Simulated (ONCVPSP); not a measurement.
**Pseudopotential generation for Mg: ONCV, PBEsol**

Aim: build the potential from the settings below, then test how well it stands in for the atom: other configurations, scattering, ghost states and the plane-wave cutoff that it needs.

Program: ONCVPSP 4.0.1. Reference atom: PBEsol, scalar-relativistic, spherical and spin-unpolarised. All values are calculated.

### 1 Settings

The settings as typed:

```
element                 : magnesium (Mg, Z = 12)
type                    : optimised norm-conserving Vanderbilt (ONCV)
frozen core             : [He]
valence charge          : 10
reference configuration : 2s2 2p6 3s2
partial waves           : 2s+3s: rc 1.10 bohr, ncon 5, nbas 8, qcut 12.2 1/bohr, 2 projectors; 2p: rc 0.95 bohr, ncon 3, nbas 7, qcut 16.2 1/bohr, 1 projector; d scattering state at 0.26 Ha: rc 1.05 bohr, ncon 5, nbas 9, qcut 10.1 1/bohr, 2 projectors, debl 1.7 Ha
local potential         : polynomial inside 0.95 bohr (lpopt 4, dvloc0 6 Ha)
core correction         : Teter function fitted to the true core (icmod 2), fcfact 0.55
```

The outer shells as boxes (Hund's rule for the drawing; the calculation is spin-unpolarised):

```
[He] core
2s [↑↓]
2p [↑↓][↑↓][↑↓]
3s [↑↓]
```

### 2 Generating the potential

Input file Mg.dat:

```
# ATOM AND REFERENCE CONFIGURATION
# atsym  z   nc   nv     iexc    psfile
  Mg 12.00    1    3  -116133      upf
#
#   n    l    f
    1    0    2.00
    2    0    2.00
    2    1    6.00
    3    0    2.00
#
# PSEUDOPOTENTIAL AND OPTIMIZATION
# lmax
    2
#
#   l,   rc,      ep,       ncon, nbas, qcut
    0    1.10    0.00    5    8   12.20
    1    0.95    0.00    3    7   16.20
    2    1.05    0.26    5    9   10.10
#
# LOCAL POTENTIAL
# lloc, lpopt,  rc(5),   dvloc0
    4    4    0.95    6.00
#
# VANDERBILT-KLEINMAN-BYLANDER PROJECTORs
# l, nproj, debl
    0    2    2.80
    1    1    1.60
    2    2    1.70
#
# MODEL CORE CHARGE
# icmod, fcfact, rcfact
    2    0.55    0.85
#
# LOG DERIVATIVE ANALYSIS
# epsh1, epsh2, depsh
   -4.00    5.00    0.02
#
# OUTPUT GRID
# rlmax, drl
    6.00    0.01
#
# TEST CONFIGURATIONS
# ncnf
    4
# nvcnf
#   n    l    f
    3
    2    0    2.00
    2    1    6.00
    3    0    1.00
#
    3
    2    0    2.00
    2    1    6.00
    3    0    0.00
#
    3
    2    0    2.00
    2    1    6.00
    3    0    1.50
#
    4
    2    0    2.00
    2    1    6.00
    3    0    0.00
    3    1    2.00
#
```

The run is started by

```bash
$ oncvpsp.x < Mg.dat > Mg.out
```

The output, Mg.out (without the consistency checks and plot data):

```text
ONCVPSP  (Optimized Norm-Conservinng Vanderbilt PSeudopotential)
scalar-relativistic version 4.0.1

#   n    l    f        energy (Ha)
    1    0    2.00    -4.6180734E+01
    2    0    2.00    -2.9250022E+00
    2    1    6.00    -1.7107203E+00
    3    0    2.00    -1.7196491E-01

Reference configufation results
  iterations    26
  all-electron total energy (Ha)   -1.99840359D+02

Begin loop to  construct optimized pseudo wave functions
and semi-local pseudopoentials for all angular momenta

Calculating optimized projector #   1

 for l=   0

    Fraction of norm inside rc  0.895825
    Optimizing pswf for qcut=  12.18 a_B^-1,  ecut=  74.19 Ha
    Residual kinetic energy error=  2.93D-06 Ha

    Energy error per electron        Cutoff
         Ha          eV             Ha
         0.01000     0.27211       23.94
         0.00100     0.02721       46.94
         0.00010     0.00272       59.31
         0.00001     0.00027       68.65

Calculating optimized projector #   2

 for l=   0

    Fraction of norm inside rc  0.023863
    Optimizing pswf for qcut=  12.18 a_B^-1,  ecut=  74.19 Ha
    Residual kinetic energy error=  5.38D-07 Ha

    Energy error per electron        Cutoff
         Ha          eV             Ha
         0.01000     0.27211        9.30
         0.00100     0.02721       18.45
         0.00010     0.00272       48.23
         0.00001     0.00027       61.07

Calculating optimized projector #   1

 for l=   1

    Fraction of norm inside rc  0.799921
    Optimizing pswf for qcut=  16.21 a_B^-1,  ecut= 131.46 Ha
    Residual kinetic energy error=  1.47D-07 Ha

    Energy error per electron        Cutoff
         Ha          eV             Ha
         0.01000     0.27211       71.46
         0.00100     0.02721       88.48
         0.00010     0.00272      102.52
         0.00001     0.00027      114.19

   Wellstate for l =  2  n =  3
     eigenvalue =   0.2600
     asymptotic potential =   0.7600
     half-point radius =  6.1977

   Wellstate for l =  2  n =  4
     eigenvalue =   1.9600
     asymptotic potential =   2.4600
     half-point radius =  3.1406

Calculating optimized projector #   1

 for l=   2

    Fraction of norm inside rc  0.004217
    Optimizing pswf for qcut=  10.08 a_B^-1,  ecut=  50.83 Ha
    Residual kinetic energy error=  1.91D-06 Ha

    Energy error per electron        Cutoff
         Ha          eV             Ha
         0.01000     0.27211        3.02
         0.00100     0.02721       11.61
         0.00010     0.00272       26.78
         0.00001     0.00027       40.53

Calculating optimized projector #   2

 for l=   2

    Fraction of norm inside rc  0.072034
    Optimizing pswf for qcut=  10.08 a_B^-1,  ecut=  50.83 Ha
    Residual kinetic energy error=  6.69D-05 Ha

    Energy error per electron        Cutoff
         Ha          eV             Ha
         0.01000     0.27211       19.28
         0.00100     0.02721       35.14
         0.00010     0.00272       48.68
         0.00001     0.00027       82.74

Construct Vanderbilt / Kleinmman-Bylander projectors

B matrix Hermiticity error, ll=   0
   1   2    1.5321E-04

  Orthonormal projector coefficients -5.4769E+00 -1.5397E+00

B matrix Hermiticity error, ll=   2
   1   2    5.7041E-06

  Orthonormal projector coefficients -1.2294E+01 -3.7163E+00

Model core correction analysis
  based on d2Exc/dn_idn_j

d2excae - all-electron derivatives

   -6.849999D-02   -6.202535D-02   -2.656284D-03
   -6.202636D-02   -6.528613D-02   -3.237278D-03
   -2.655933D-03   -3.236968D-03   -3.838351D-02

d2excps - pseudofunction derivatives with no core correction

   -6.871018D-02   -6.563229D-02   -2.729902D-03
   -6.563310D-02   -6.695126D-02   -3.370963D-03
   -2.729575D-03   -3.370664D-03   -3.838844D-02

rms 2nd derivative error    1.791399E-03

amplitude prefactor, scale prefactor
    7.3935    1.2882

d2excps - pseudofunction derivatives with core correction

   -6.461566D-02   -6.448248D-02   -2.515697D-03
   -6.448245D-02   -6.646061D-02   -3.308604D-03
   -2.515298D-03   -3.308306D-03   -3.837727D-02

rms 2nd derivative error    1.782228E-03

Pseudoatom total energy  -62.826879

Diagnostic tests using Vanderbilt-Kleinman-Bylander pseudopotentials
  1 or more projectors used as specified by nproj input data

   l    rcore       rmatch      e in        delta e   norm test  slope test

   0   1.1004035   1.1338141  -2.9250022  -0.0000079   1.0001432   1.0001403
   0   1.1004035   1.1338141  -0.1719649   0.0000032   1.0000380   1.0000368

   1   0.9532359   0.9821782  -1.7107203  -0.0000214   0.9999919   1.0000178

   2   1.0552760   1.0873165   0.2600000   0.0000342   1.0000731   1.0000731
   2   1.0552760   1.0873165   1.9600000   0.0000653   1.0001116   1.0001116

 Testing for bound ghosts
   n   l    E NL Schr. Eq   E Basis Diag.   E Cutoff

   1   0       -2.925010       -2.924942    217.25
   2   0       -0.171962        0.196460    217.25

   2   1       -1.710742       -1.708651    170.05

 Testing for highly-localized positive-energy ghosts
       l    <radius>/rc     E Basis Diag.   E Cutoff

Test configuration 0

   n   l     f        eae           eps        diff
   1   0  2.0000  -46.18073371
   2   0  2.0000   -2.92500224   -2.92501016   -7.92D-06
   2   1  6.0000   -1.71072028   -1.71074169   -2.14D-05
   3   0  2.0000   -0.17196491   -0.17196173    3.18D-06

    Total energies and differences
      AE_ref= -1.99840359D+02  AE_tst= -1.99840359D+02  dif=  0.00D+00
      PS_ref= -6.28268795D+01  PS_tst= -6.28268795D+01  dif=  6.47D-13
      PSP excitation error= -6.47D-13

Test configuration 1

   n   l     f        eae           eps        diff
   1   0  2.0000  -46.51888254
   2   0  2.0000   -3.25805783   -3.25840086   -3.43D-04
   2   1  6.0000   -2.04336711   -2.04363530   -2.68D-04
   3   0  1.0000   -0.41564434   -0.41565173   -7.40D-06

    Total energies and differences
      AE_ref= -1.99840359D+02  AE_tst= -1.99549283D+02  dif=  2.91D-01
      PS_ref= -6.28268795D+01  PS_tst= -6.25357965D+01  dif=  2.91D-01
      PSP excitation error= -6.51D-06

Test configuration 2

   n   l     f        eae           eps        diff
   1   0  2.0000  -46.93298535
   2   0  2.0000   -3.66231457   -3.66336283   -1.05D-03
   2   1  6.0000   -2.44663152   -2.44747694   -8.45D-04

    Total energies and differences
      AE_ref= -1.99840359D+02  AE_tst= -1.99004798D+02  dif=  8.36D-01
      PS_ref= -6.28268795D+01  PS_tst= -6.19912749D+01  dif=  8.36D-01
      PSP excitation error= -4.39D-05

Test configuration 3

   n   l     f        eae           eps        diff
   1   0  2.0000  -46.33920990
   2   0  2.0000   -3.08150963   -3.08164534   -1.36D-04
   2   1  6.0000   -1.86706563   -1.86718041   -1.15D-04
   3   0  1.5000   -0.28971252   -0.28971165    8.65D-07

    Total energies and differences
      AE_ref= -1.99840359D+02  AE_tst= -1.99725374D+02  dif=  1.15D-01
      PS_ref= -6.28268795D+01  PS_tst= -6.27118930D+01  dif=  1.15D-01
      PSP excitation error= -1.44D-06

Test configuration 4

   n   l     f        eae           eps        diff
   1   0  2.0000  -46.32858002
   2   0  2.0000   -3.07046610   -3.07738215   -6.92D-03
   2   1  6.0000   -1.85498122   -1.86214996   -7.17D-03
   3   1  2.0000   -0.09691589   -0.09676098    1.55D-04

    Total energies and differences
      AE_ref= -1.99840359D+02  AE_tst= -1.99578476D+02  dif=  2.62D-01
      PS_ref= -6.28268795D+01  PS_tst= -6.25615985D+01  dif=  2.65D-01
      PSP excitation error= -3.40D-03
```

Run time: 4 s. Hardware: 1 thread of Intel Xeon Platinum 8488C, shared host.

All-electron and pseudo partial waves u(r) = r·R(r), from the program's wave files:

```
r (bohr)   2p AE   2p PS    2s AE   2s PS
   0.055  0.1173  0.0499  -0.5460  0.1696
   0.110  0.3441  0.1885  -0.4384  0.3372
   0.165  0.5793  0.3903  -0.1003  0.5001
   0.220  0.7809  0.6192   0.2746  0.6550
   0.275  0.9363  0.8385   0.6047  0.7977
   0.330  1.0452  1.0187   0.8625  0.9236
   0.385  1.1124  1.1430   1.0450  1.0283
   0.440  1.1448  1.2080   1.1602  1.1080
   0.495  1.1498  1.2210   1.2198  1.1603
   0.550  1.1340  1.1960   1.2362  1.1849
   0.605  1.1030  1.1478   1.2204  1.1832
   0.660  1.0612  1.0884   1.1814  1.1582
   0.715  1.0122  1.0259   1.1265  1.1140
   0.770  0.9588  0.9642   1.0616  1.0560
   0.825  0.9030  0.9045   0.9910  0.9890
   0.880  0.8464  0.8466   0.9180  0.9174
   0.935  0.7902  0.7902   0.8449  0.8448
   0.990  0.7353  0.7353   0.7735  0.7734
   1.045  0.6821  0.6821   0.7049  0.7048
   1.100  0.6312  0.6312   0.6399  0.6398
   1.155  0.5828  0.5828   0.5789  0.5788
   1.210  0.5372  0.5372   0.5222  0.5221
   1.265  0.4942  0.4943   0.4699  0.4698
   1.320  0.4541  0.4541   0.4219  0.4218
   1.375  0.4167  0.4167   0.3780  0.3780
   1.430  0.3819  0.3819   0.3381  0.3381
```

Densities times 4π (e/bohr³); a dash where the program caps the true core:

```
r (bohr)  pseudo valence  true core  model core
   0.055           24.91          –       446.7
   0.165           52.87      269.2       174.4
   0.275           73.43      22.35       21.34
   0.385           67.79       1.95      0.2784
   0.495           47.92     0.1775     0.00975
   0.605           29.47    0.01666   0.0002411
   0.715           17.29   0.001606   1.198e-05
   0.825            10.1  0.0001582   2.299e-05
   0.935           5.922  1.572e-05           0
   1.045           3.489  1.628e-06           0
   1.155           2.082  1.953e-07           0
   1.265           1.275          0           0
   1.375           0.812          0           0
```

### 3 The configuration tests of the same run

The tests as a table, with energies relative to 2s2 2p6 3s2.

| valence configuration | charge | ΔE all-electron (eV) | error AE − PS (meV) |
| --- | --- | --- | --- |
| 2s2 2p6 3s1 | +1 | 7.921 | -0.2 |
| 2s2 2p6 3s0 | +2 | 22.737 | -1.2 |
| 2s2 2p6 3s1.5 | +0.5 | 3.129 | 0.0 |
| 2s2 2p6 3s0 3p2 | 0 | 7.126 | -93 |

### 4 Does it scatter like the atom?

Taken from the files of the generation run. The phase is arctan(r·R′/R) of the radial function R, unwrapped, with energies in Ha. A pole is an energy at which the radial function vanishes at the test radius. The pseudo phase is shifted by a multiple of π to meet the all-electron one at the reference energy. Levels narrower than the energy grid can be missing from the poles. The last column is the largest difference on the grid between −0.5 and +0.5 Ha.

| channel | radius (bohr) | reference (Ha) | poles AE | poles PS | window around the reference with phases within 0.05 rad (Ha) | largest difference near zero (rad) |
| --- | --- | --- | --- | --- | --- | --- |
| s | 1.11 | -0.17 | -1.89 | -1.89 | the whole range | 0.000 |
| p | 0.96 | -1.71 | -0.10 | 0.01 | below 1.6 | 0.021 |
| d | 1.07 | 0.26 | none | none | the whole range | 0.000 |

Phases (rad) along the scan:

```
E (Ha)    p AE    p PS    d AE    d PS
 -3.98   0.539   0.575   1.173   1.173
 -3.50   0.246   0.286   1.148   1.148
 -3.02  -0.171  -0.140   1.119   1.119
 -2.54  -0.624  -0.611   1.085   1.085
 -2.06  -0.976  -0.974   1.044   1.044
 -1.58  -1.210  -1.210   0.993   0.993
 -1.10  -1.366  -1.363   0.929   0.929
 -0.62  -1.478  -1.470   0.847   0.847
 -0.14  -1.564  -1.550   0.740   0.740
  0.34  -1.635  -1.614   0.597   0.597
  0.82  -1.699  -1.668   0.406   0.406
  1.30  -1.759  -1.717   0.158   0.158
  1.78  -1.820  -1.763  -0.135  -0.135
  2.26  -1.885  -1.808  -0.431  -0.431
  2.74  -1.959  -1.855  -0.687  -0.687
  3.22  -2.047  -1.905  -0.886  -0.886
  3.70  -2.157  -1.960  -1.036  -1.036
  4.18  -2.302  -2.023  -1.149  -1.149
  4.66  -2.495  -2.096  -1.236  -1.236
```

### 5 Convergence and ghost test

From the same output: the cutoffs (Ha) at which the residual kinetic energy of the hardest occupied pseudo-wave falls to 1 and 0.1 mHa per electron are 88 Ha and 103 Ha.

The program's own ghost test: no bound ghost flagged; no localised positive-energy state flagged.

Cutoff (Ha) at which the first wave of each channel reaches a given error (Ha per electron):

```
  error     s      p     d
1.0e-02  23.9   71.5   3.0
3.2e-03  38.6   80.6   6.5
1.0e-03  46.9   88.5  11.6
3.2e-04  53.7   96.1  18.7
1.0e-04  59.3  102.5  26.8
3.2e-05  64.1  108.4  34.0
1.0e-05  68.7  114.2  40.5
```

### 6 Summary of results

| quantity | value |
| --- | --- |
| cutoffs for 1 and 0.1 mHa per electron, occupied waves | 88 Ha and 103 Ha |
| bound ghosts | none found |
| GHOST(+) flags | none at low energy |
| largest test error (AE − PS) | -93 meV, for 2s2 2p6 3s0 3p2 |
| largest phase difference near zero energy, channels read | 0.021 rad |
| rms error of d²Exc/dn², without and with the model core | 1.79 and 1.78 mHa |

**Reading.** By total energies transferability is fair: the largest error is 93 meV on 7.1 eV, for 2s2 2p6 3s0 3p2. It counts as very hard, with 88 Ha needed at the looser tolerance. At the looser tolerance the 2p wave is the slowest; 2s needs 47 Ha. The program's ghost test flags no bound state. Near zero energy the phases of the channels with partial waves agree within 0.021 rad.
